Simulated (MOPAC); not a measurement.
**PM6 run of CH4FInTe (SMILES [CH3][In]([F])[TeH])**

Aim: the adiabatic ionisation energy of CH4FInTe at PM6, from 2 runs. 

The results are computed with MOPAC 23.2.5.

6 further runs of the same task are left out: 6 set aside as unsound or not needed.

### 1 The molecule

CH4FInTe: 8 atoms, total charge 0, spin state singlet. SMILES: `[CH3][In]([F])[TeH]`. All atoms were displaced at random from a relaxed shape. The run starts from this shape.

Bond lengths: C1–In2 2.115 Å, In2–F3 1.980 Å, In2–Te4 2.689 Å, C1–H5 1.110 Å, C1–H6 1.084 Å, C1–H7 1.096 Å, Te4–H8 1.680 Å. Angles: C1–In2–F3 113.6°, C1–In2–Te4 136.9°, F3–In2–Te4 109.5°, In2–C1–H5 110.9°, In2–C1–H6 109.3°, In2–C1–H7 110.5°, In2–Te4–H8 88.4°, H5–C1–H6 107.4°, H5–C1–H7 108.5°, H6–C1–H7 110.1°.

### 2 A structure relaxation at PM6

job.mop reads:

```
DISP BONDS PRECISE EF CYCLES=300 GNORM=0.02 CHARGE=0 PM6 AUX(PRECISION=9) THREADS=1


C -0.013466 1 1.435414 1 -0.809768 1
In 0.081987 1 -0.364303 1 0.296135 1
F 1.383013 1 -0.310772 1 1.788265 1
Te -1.128874 1 -2.765169 1 0.247574 1
H -0.731338 1 1.344830 1 -1.651644 1
H -0.366438 1 2.233377 1 -0.166405 1
H 0.971699 1 1.688266 1 -1.218880 1
H -0.180324 1 -3.215930 1 1.558520 1
```

Started as:

```bash
$ mopac job.mop
```

job.out:

```text
MOPAC v23.2.5
PM6 CALCULATION RESULTS
[...]
 *  GNORM      - EXIT WHEN GRADIENT NORM DROPS BELOW 0.020
[...]
           Empirical Formula: C H4 In F Te  =     8 atoms
      MOLECULAR POINT GROUP   :   Cs
[...]
 CYCLE:     1 TIME:   0.004 TIME LEFT:  2.00D  GRAD.:    32.107 HEAT: -42.51123
[...]
 CYCLE:    43 TIME:   0.008 TIME LEFT:  2.00D  GRAD.:     0.004 HEAT: -45.70673
[...]
     SCF FIELD WAS ACHIEVED
[...]
                              SUM =        -45.70673 KCAL/MOL = FINAL HEAT OF FORMATION
          TOTAL ENERGY            =      -1005.38571 EV
          ELECTRONIC ENERGY       =      -2046.22120 EV
          CORE-CORE REPULSION     =       1040.83548 EV
          COSMO AREA              =        143.21 SQUARE ANGSTROMS
          COSMO VOLUME            =        133.20 CUBIC ANGSTROMS
          GRADIENT NORM           =          0.00443          =       0.00156 PER ATOM
          IONIZATION POTENTIAL    =          8.951087 EV
          HOMO LUMO ENERGIES (EV) =         -8.951 -0.512
          NO. OF FILLED LEVELS    =         12
          MOLECULAR WEIGHT        =        277.4610         POINT GROUP:  Cs
[...]
                             CARTESIAN COORDINATES
   1    C       -0.119436304     1.310916563    -0.862784063
   2   In        0.138521863    -0.389190356     0.386428125
   3    F        1.467462485    -0.203550135     1.833009747
   4   Te       -1.122548808    -2.668683317     0.187547846
   5    H       -0.843355420     1.099783779    -1.641178721
   6    H       -0.462710271     2.142875485    -0.255349551
   7    H        0.837368286     1.566930586    -1.307773856
   8    H       -0.513115815    -3.614779266     1.426310373
           Empirical Formula: C H4 In F Te  =     8 atoms
      MOLECULAR POINT GROUP   :   Cs
[...]
              NET ATOMIC CHARGES AND DIPOLE CONTRIBUTIONS
  ATOM NO.   TYPE          CHARGE      No. of ELECS.   s-Pop       p-Pop
    1          C          -0.613726        4.6137     1.10447     3.50926
    2         In           0.675792        2.3242     0.95271     1.37150
    3          F          -0.442782        7.4428     1.97711     5.46567
    4         Te          -0.301897        6.3019     1.90755     4.39435
    5          H           0.170183        0.8298     0.82982
    6          H           0.172038        0.8280     0.82796
    7          H           0.172193        0.8278     0.82781
    8          H           0.168199        0.8318     0.83180
 DIPOLE           X         Y         Z       TOTAL
 POINT-CHG.    -1.485     0.220    -1.855     2.386
 HYBRID         1.112     0.194     1.190     1.641
 SUM           -0.373     0.415    -0.664     0.867
[...]
 * JOB ENDED NORMALLY *
[...]
```

It took 0.32 s on 1 thread of Intel Xeon Platinum 8259CL at 2.50GHz (Skylake/Cascade Lake), shared host.

The path in brief:

```csv
step,energy from the first frame kept (eV),largest force (eV/Å)
0,0.0000,0.8937
2,-0.0314,0.5054
4,-0.0594,0.3508
6,-0.0860,0.3908
8,-0.0994,0.2050
10,-0.1075,0.1232
12,-0.1153,0.1244
14,-0.1241,0.1371
16,-0.1274,0.0810
18,-0.1298,0.1158
20,-0.1324,0.1206
22,-0.1362,0.0682
24,-0.1369,0.0288
26,-0.1372,0.0323
28,-0.1375,0.0234
30,-0.1378,0.0255
32,-0.1381,0.0162
34,-0.1383,0.0213
36,-0.1384,0.0190
38,-0.1386,0.0065
40,-0.1386,0.0017
42,-0.1386,0.0001
```

After the run. Bond lengths: C1–In2 2.125 Å, In2–F3 1.973 Å, In2–Te4 2.613 Å, C1–H5 1.084 Å, C1–H6 1.086 Å, C1–H7 1.086 Å, Te4–H8 1.674 Å. Angles: C1–In2–F3 115.9°, C1–In2–Te4 126.5°, F3–In2–Te4 117.6°, In2–C1–H5 110.3°, In2–C1–H6 108.8°, In2–C1–H7 108.8°, In2–Te4–H8 105.1°, H5–C1–H6 109.9°, H5–C1–H7 109.9°, H6–C1–H7 109.1°.

### 3 The doublet cation: a structure relaxation at PM6

mol.mop reads:

```
CYCLES=300 UHF GNORM=0.05 DISP DOUBLET CHARGE=1 PM6 AUX(PRECISION=9) THREADS=1
CH4FInTe charge 1

C     -0.119436 +1     1.310917 +1    -0.862784 +1
In     0.138522 +1    -0.389190 +1     0.386428 +1
F      1.467462 +1    -0.203550 +1     1.833010 +1
Te    -1.122549 +1    -2.668683 +1     0.187548 +1
H     -0.843355 +1     1.099784 +1    -1.641179 +1
H     -0.462710 +1     2.142875 +1    -0.255350 +1
H      0.837368 +1     1.566931 +1    -1.307774 +1
H     -0.513116 +1    -3.614779 +1     1.426310 +1
```

Started as:

```bash
$ mopac mol.mop
```

mol.out (excerpt; [...] marks lines left out):

```text
MOPAC v23.2.5
PM6 CALCULATION RESULTS
[...]
 *  GNORM      - EXIT WHEN GRADIENT NORM DROPS BELOW 0.050
[...]
           Empirical Formula: C H4 In F Te  =     8 atoms
      MOLECULAR POINT GROUP   :   Cs
[...]
 CYCLE:     1 TIME:   0.016 TIME LEFT:  2.00D  GRAD.:    56.619 HEAT:  152.6892
[...]
 CYCLE:    42 TIME:   0.000 TIME LEFT:  2.00D  GRAD.:     0.050 HEAT:  146.9369
[...]
     SCF FIELD WAS ACHIEVED
[...]
                              SUM =        146.93695 KCAL/MOL = FINAL HEAT OF FORMATION
          TOTAL ENERGY            =       -997.03189 EV
          ELECTRONIC ENERGY       =      -2016.26488 EV
          CORE-CORE REPULSION     =       1019.23299 EV
          COSMO AREA              =        146.06 SQUARE ANGSTROMS
          COSMO VOLUME            =        136.61 CUBIC ANGSTROMS
          GRADIENT NORM           =          0.04991          =       0.01765 PER ATOM
          IONIZATION POTENTIAL    =         15.056202 EV
          ALPHA SOMO LUMO (EV)    =        -15.481 -5.807
          BETA  SOMO LUMO (EV)    =        -15.056 -7.670
          NO. OF ALPHA ELECTRONS  =         12
          NO. OF BETA  ELECTRONS  =         11
          MOLECULAR WEIGHT        =        277.4610         POINT GROUP:  Cs
[...]
                             CARTESIAN COORDINATES
[...]
              NET ATOMIC CHARGES AND DIPOLE CONTRIBUTIONS
  ATOM NO.   TYPE          CHARGE      No. of ELECS.   s-Pop       p-Pop
    1          C          -0.535096        4.5351     1.10939     3.42571
    2         In           0.722681        2.2773     1.02195     1.25537
    3          F          -0.331663        7.3317     1.97925     5.35241
    4         Te           0.359393        5.6406     1.94365     3.69696
    5          H           0.182356        0.8176     0.81764
    6          H           0.191888        0.8081     0.80811
    7          H           0.192197        0.8078     0.80780
    8          H           0.218244        0.7818     0.78176
 DIPOLE           X         Y         Z       TOTAL
 POINT-CHG.    -2.411    -1.172    -2.028     3.361
 HYBRID         0.785    -0.563     1.280     1.604
 SUM           -1.626    -1.735    -0.748     2.493
[...]
                    (S**2)  =    0.759490
[...]
 * JOB ENDED NORMALLY *
[...]
```

Run time: 0.26 s. Hardware: 1 thread of Intel Xeon Platinum 8259CL at 2.50GHz (Skylake/Cascade Lake), shared host.

Steps, from the record of the run:

```csv
step,energy from the first frame kept (eV),largest force (eV/Å)
0,0.0000,1.9637
2,-0.1423,1.5173
4,-0.1883,0.6464
6,-0.2144,0.2399
8,-0.2286,0.1732
10,-0.2380,0.1403
12,-0.2435,0.0675
14,-0.2455,0.0648
16,-0.2470,0.0543
18,-0.2484,0.0476
20,-0.2490,0.0230
22,-0.2491,0.0143
24,-0.2492,0.0109
26,-0.2492,0.0144
28,-0.2493,0.0170
30,-0.2494,0.0083
32,-0.2494,0.0071
34,-0.2494,0.0063
36,-0.2494,0.0042
38,-0.2494,0.0077
40,-0.2494,0.0019
41,-0.2494,0.0014
```

After the run. Bond lengths: C1–In2 2.128 Å, In2–F3 1.967 Å, In2–Te4 2.862 Å, C1–H5 1.086 Å, C1–H6 1.091 Å, C1–H7 1.091 Å, Te4–H8 1.736 Å. Angles: C1–In2–F3 132.3°, C1–In2–Te4 125.5°, F3–In2–Te4 102.2°, In2–C1–H5 111.3°, In2–C1–H6 108.6°, In2–C1–H7 108.5°, In2–Te4–H8 102.6°, H5–C1–H6 109.8°, H5–C1–H7 109.8°, H6–C1–H7 108.7°.

### 4 What came out

Level: PM6.

```
                                                               quantity           value
                                    run 1, PM6: total energy at the end    -36.94724 Eh
                                              run 1, PM6: dipole moment          0.87 D
                                                run 1, PM6: HOMO energy        -8.95 eV
                                                run 1, PM6: LUMO energy        -0.51 eV
                                              run 1, PM6: HOMO–LUMO gap         8.44 eV
                                          run 1, PM6: heat of formation  -45.7 kcal/mol
                                doublet cation: total energy at the end    -36.64025 Eh
                             doublet cation: HOMO energy (over α and β)       -15.06 eV
                             doublet cation: LUMO energy (over α and β)        -7.67 eV
                                      doublet cation: heat of formation  146.9 kcal/mol
                                                   doublet cation: ⟨S²⟩           0.759
adiabatic ionisation energy (to the doublet cation, no zero-point term)        8.354 eV
```

**Reading.** The adiabatic ionisation energy (to the doublet cation, no zero-point term) is 8.35 eV (806 kJ/mol). The optimisation (run 1, PM6) took 42 steps and changed the energy by -0.139 eV. The optimisation (doublet cation) took 41 steps and changed the energy by -0.249 eV.
